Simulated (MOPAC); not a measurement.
**PM7 run of Si2NH6Cl (SMILES [SiH3]N[SiH2]Cl)**

Aim: the adiabatic ionisation energy of Si2NH6Cl at PM7, from 2 runs. 

Program for the calculation: MOPAC 23.2.5.

14 further runs of the same task are left out: 14 set aside as unsound or not needed.

### 1 The molecule

Si2NH6Cl: 10 atoms, total charge 0, spin state singlet. SMILES: `[SiH3]N[SiH2]Cl`. All atoms were displaced at random from a relaxed shape. The run starts from this shape.

Bond lengths: Si1–N2 1.728 Å, N2–Si3 1.727 Å, Si3–Cl4 2.063 Å, Si1–H5 1.492 Å, Si1–H6 1.488 Å, Si1–H7 1.473 Å, N2–H8 0.994 Å, Si3–H9 1.463 Å, Si3–H10 1.475 Å. Some angles: Si1–N2–Si3 127.7°, N2–Si3–Cl4 112.8°, Si1–N2–H8 114.1°, Si3–N2–H8 116.7°, N2–Si1–H5 106.6°, N2–Si1–H6 113.2°, N2–Si1–H7 111.1°, N2–Si3–H9 107.4°, N2–Si3–H10 108.2°, Cl4–Si3–H9 107.9°.

### 2 A structure relaxation at PM7

calc.mop

```
PM7 MULLIK DISP BONDS CYCLES=300 EF GNORM=0.02 AUX(PRECISION=9) THREADS=1
ClH6NSi2
[SiH3]N[SiH2]Cl
Si    -0.371379     1.441897     0.471778
N      0.224794    -0.173259     0.617220
Si     0.489085    -1.318211    -0.648283
Cl    -1.224838    -2.337475    -1.175203
H     -0.293993     1.796251    -0.975472
H     -1.785474     1.586405     0.912286
H      0.455444     2.383163     1.245943
H      0.217778    -0.526991     1.546355
H      0.949948    -0.574977    -1.821299
H      1.442033    -2.332534    -0.160174
```

Started as:

```
$ mopac calc.mop
```

calc.out:

```text
MOPAC v23.2.5
PM7 CALCULATION RESULTS
[...]
 *  GNORM      - EXIT WHEN GRADIENT NORM DROPS BELOW 0.020
[...]
           Empirical Formula: H6 N Si2 Cl  =    10 atoms
      MOLECULAR POINT GROUP   :   C1
[...]
 CYCLE:     1 TIME:   0.008 TIME LEFT:  2.00D  GRAD.:    78.912 HEAT: -58.76353
[...]
 CYCLE:    87 TIME:   0.000 TIME LEFT:  2.00D  GRAD.:     0.018 HEAT: -63.54893
[...]
     SCF FIELD WAS ACHIEVED
[...]
                              SUM =        -63.54893 KCAL/MOL = FINAL HEAT OF FORMATION
          TOTAL ENERGY            =       -739.17291 EV
          ELECTRONIC ENERGY       =      -2147.63630 EV
          CORE-CORE REPULSION     =       1408.46339 EV
          COSMO AREA              =        146.53 SQUARE ANGSTROMS
          COSMO VOLUME            =        143.81 CUBIC ANGSTROMS
          GRADIENT NORM           =          0.01788          =       0.00565 PER ATOM
          IONIZATION POTENTIAL    =         10.078039 EV
          HOMO LUMO ENERGIES (EV) =        -10.078 -0.231
          NO. OF FILLED LEVELS    =         13
          MOLECULAR WEIGHT        =        111.6781         POINT GROUP:  C1
[...]
                             CARTESIAN COORDINATES
   1   Si       -0.429360784     1.458616051     0.448215294
   2    N        0.341574235    -0.156573979     0.573077480
   3   Si        0.524650361    -1.376390689    -0.677740283
   4   Cl       -1.277807940    -2.258770695    -1.093741168
   5    H       -0.114386934     2.086235304    -0.828943695
   6    H       -1.882638562     1.394968804     0.582196265
   7    H        0.087171965     2.278338824     1.537466860
   8    H        0.437692366    -0.511322372     1.548160271
   9    H        1.023414990    -0.810862101    -1.928880612
  10    H        1.431630622    -2.416164163    -0.201061860
           Empirical Formula: H6 N Si2 Cl  =    10 atoms
[...]
              NET ATOMIC CHARGES AND DIPOLE CONTRIBUTIONS
  ATOM NO.   TYPE          CHARGE      No. of ELECS.   s-Pop       p-Pop       d-Pop
    1         Si           0.166455        3.8335     0.90172     2.76176     0.17006
    2          N          -0.790146        5.7901     1.56770     4.22244
    3         Si           0.292947        3.7071     0.88437     2.61151     0.21117
    4         Cl          -0.276994        7.2770     1.98173     5.29250     0.00277
    5          H           0.051470        0.9485     0.94853
    6          H           0.042383        0.9576     0.95762
    7          H           0.046151        0.9538     0.95385
    8          H           0.305349        0.6947     0.69465
    9          H           0.080904        0.9191     0.91910
   10          H           0.081482        0.9185     0.91852
 DIPOLE           X         Y         Z       TOTAL
 POINT-CHG.     2.006     2.123     0.382     2.946
 HYBRID        -0.435    -0.700     0.850     1.184
 SUM            1.571     1.423     1.232     2.452
[...]
 * JOB ENDED NORMALLY *
[...]
```

Wall time 0.28 s (1 thread of Intel Xeon 6975P-C (Granite Rapids), shared host).

Step by step:

```tsv
step	energy from the first frame kept (eV)	largest force (eV/Å)
0	0.0000	2.5648
4	-0.1657	0.3069
8	-0.1898	0.1420
12	-0.1968	0.0693
16	-0.1994	0.0347
20	-0.2001	0.0196
24	-0.2013	0.0420
28	-0.2041	0.0670
32	-0.2057	0.0466
36	-0.2060	0.0155
40	-0.2061	0.0087
44	-0.2062	0.0074
48	-0.2063	0.0077
52	-0.2064	0.0101
56	-0.2067	0.0120
60	-0.2071	0.0175
64	-0.2075	0.0092
68	-0.2072	0.1124
72	-0.2075	0.0041
76	-0.2075	0.0037
80	-0.2075	0.0009
84	-0.2075	0.0005
86	-0.2075	0.0004
```

After the run. Bond lengths: Si1–N2 1.794 Å, N2–Si3 1.757 Å, Si3–Cl4 2.050 Å, Si1–H5 1.457 Å, Si1–H6 1.461 Å, Si1–H7 1.458 Å, N2–H8 1.042 Å, Si3–H9 1.461 Å, Si3–H10 1.460 Å. Some angles: Si1–N2–Si3 128.3°, N2–Si3–Cl4 110.6°, Si1–N2–H8 114.3°, Si3–N2–H8 114.9°, N2–Si1–H5 110.8°, N2–Si1–H6 112.5°, N2–Si1–H7 107.6°, N2–Si3–H9 112.1°, N2–Si3–H10 109.1°, Cl4–Si3–H9 107.0°.

### 3 The doublet cation: a structure relaxation at PM7

input.mop

```
CYCLES=300 CHARGE=1 DOUBLET DISP GNORM=0.05 PM7 AUX(PRECISION=6) THREADS=1
ClH6NSi2

Si -0.429361 1 1.458616 1 0.448215 1
N 0.341574 1 -0.156574 1 0.573077 1
Si 0.524650 1 -1.376391 1 -0.677740 1
Cl -1.277808 1 -2.258771 1 -1.093741 1
H -0.114387 1 2.086235 1 -0.828944 1
H -1.882639 1 1.394969 1 0.582196 1
H 0.087172 1 2.278339 1 1.537467 1
H 0.437692 1 -0.511322 1 1.548160 1
H 1.023415 1 -0.810862 1 -1.928881 1
H 1.431631 1 -2.416164 1 -0.201062 1
```

Started as:

```
$ mopac input.mop
```

input.out:

```text
MOPAC v23.2.5
PM7 CALCULATION RESULTS
[...]
 *  GNORM      - EXIT WHEN GRADIENT NORM DROPS BELOW 0.050
[...]
           Empirical Formula: H6 N Si2 Cl  =    10 atoms
      MOLECULAR POINT GROUP   :   C1
[...]
 CYCLE:     1 TIME:   0.008 TIME LEFT:  2.00D  GRAD.:   112.270 HEAT:  154.4442
[...]
 CYCLE:   131 TIME:   0.000 TIME LEFT:  2.00D  GRAD.:     0.082 HEAT:  142.5367
[...]
     SCF FIELD WAS ACHIEVED
[...]
                              SUM =        142.53671 KCAL/MOL = FINAL HEAT OF FORMATION
          TOTAL ENERGY            =       -730.23651 EV
          ELECTRONIC ENERGY       =      -2142.06155 EV
          CORE-CORE REPULSION     =       1411.82504 EV
          COSMO AREA              =        146.34 SQUARE ANGSTROMS
          COSMO VOLUME            =        145.08 CUBIC ANGSTROMS
          GRADIENT NORM           =          0.08216          =       0.02598 PER ATOM
          IONIZATION POTENTIAL    =         16.014423 EV
          ALPHA SOMO LUMO (EV)    =        -16.014 -5.879
          BETA  SOMO LUMO (EV)    =        -16.037 -7.728
          NO. OF ALPHA ELECTRONS  =         13
          NO. OF BETA  ELECTRONS  =         12
          MOLECULAR WEIGHT        =        111.6781         POINT GROUP:  C1
[...]
              NET ATOMIC CHARGES AND DIPOLE CONTRIBUTIONS
  ATOM NO.   TYPE          CHARGE      No. of ELECS.   s-Pop       p-Pop       d-Pop
    1         Si           0.237481        3.7625     0.95944     2.66674     0.13634
    2          N          -0.331556        5.3316     1.62131     3.71025
    3         Si           0.301175        3.6988     0.92053     2.58969     0.18860
    4         Cl          -0.060112        7.0601     1.98138     5.07536     0.00338
    5          H           0.094568        0.9054     0.90543
    6          H           0.099527        0.9005     0.90047
    7          H           0.089811        0.9102     0.91019
    8          H           0.324945        0.6751     0.67505
    9          H           0.123128        0.8769     0.87687
   10          H           0.121031        0.8790     0.87897
 DIPOLE           X         Y         Z       TOTAL
 POINT-CHG.     3.431     2.545     3.192     5.333
 HYBRID         0.206     0.168     0.225     0.349
 SUM            3.637     2.714     3.417     5.680
[...]
                    (S**2)  =    0.760880
[...]
 * JOB ENDED NORMALLY *
[...]
```

It took 0.64 s on 1 thread of Intel Xeon 6975P-C (Granite Rapids), shared host.

Steps, from the record of the run:

```tsv
step	energy from the first frame kept (eV)	largest force (eV/Å)
0	0.0000	3.6437
6	-0.4351	0.1915
12	-0.4511	0.0550
18	-0.4549	0.0390
24	-0.4559	0.0333
30	-0.4565	0.0257
36	-0.4616	0.2336
42	-0.4746	0.2681
48	-0.4890	0.0777
54	-0.5050	0.1169
60	-0.5125	0.1170
66	-0.5146	0.0344
72	-0.5155	0.0243
78	-0.5157	0.0078
84	-0.5158	0.0053
90	-0.5158	0.0153
96	-0.5158	0.0072
102	-0.5159	0.0121
108	-0.5162	0.0113
114	-0.5164	0.0126
120	-0.5164	0.0123
126	-0.5164	0.0083
130	-0.5164	0.0021
```

After the run. Bond lengths: Si1–N2 1.877 Å, N2–Si3 1.867 Å, Si3–Cl4 1.985 Å, Si1–H5 1.458 Å, Si1–H6 1.464 Å, Si1–H7 1.458 Å, N2–H8 1.051 Å, Si3–H9 1.467 Å, Si3–H10 1.466 Å. Some angles: Si1–N2–Si3 128.7°, N2–Si3–Cl4 106.9°, Si1–N2–H8 115.6°, Si3–N2–H8 115.7°, N2–Si1–H5 108.5°, N2–Si1–H6 101.1°, N2–Si1–H7 105.2°, N2–Si3–H9 103.0°, N2–Si3–H10 104.2°, Cl4–Si3–H9 115.3°.

### 4 Summary of results

Level: PM7.

| quantity | value |
| --- | --- |
| run 1, PM7: total energy at the end | -27.16410 Eh |
| run 1, PM7: dipole moment | 2.45 D |
| run 1, PM7: HOMO energy | -10.08 eV |
| run 1, PM7: LUMO energy | -0.23 eV |
| run 1, PM7: HOMO–LUMO gap | 9.85 eV |
| run 1, PM7: dispersion energy | -1.40 kJ/mol |
| run 1, PM7: heat of formation | -63.5 kcal/mol |
| doublet cation: total energy at the end | -26.83570 Eh |
| doublet cation: HOMO energy (over α and β) | -16.01 eV |
| doublet cation: LUMO energy (over α and β) | -7.73 eV |
| doublet cation: dispersion energy | -1.37 kJ/mol |
| doublet cation: heat of formation | 142.5 kcal/mol |
| doublet cation: ⟨S²⟩ | 0.761 |
| adiabatic ionisation energy (to the doublet cation, no zero-point term) | 8.937 eV |

What this shows: The adiabatic ionisation energy (to the doublet cation, no zero-point term) is 8.94 eV (862 kJ/mol). The optimisation (run 1, PM7) took 86 steps and changed the energy by -0.208 eV. Mulliken charges (run 1, PM7) run from -1.32 on N2 to +0.85 on Si3. The optimisation (doublet cation) took 130 steps and changed the energy by -0.516 eV.
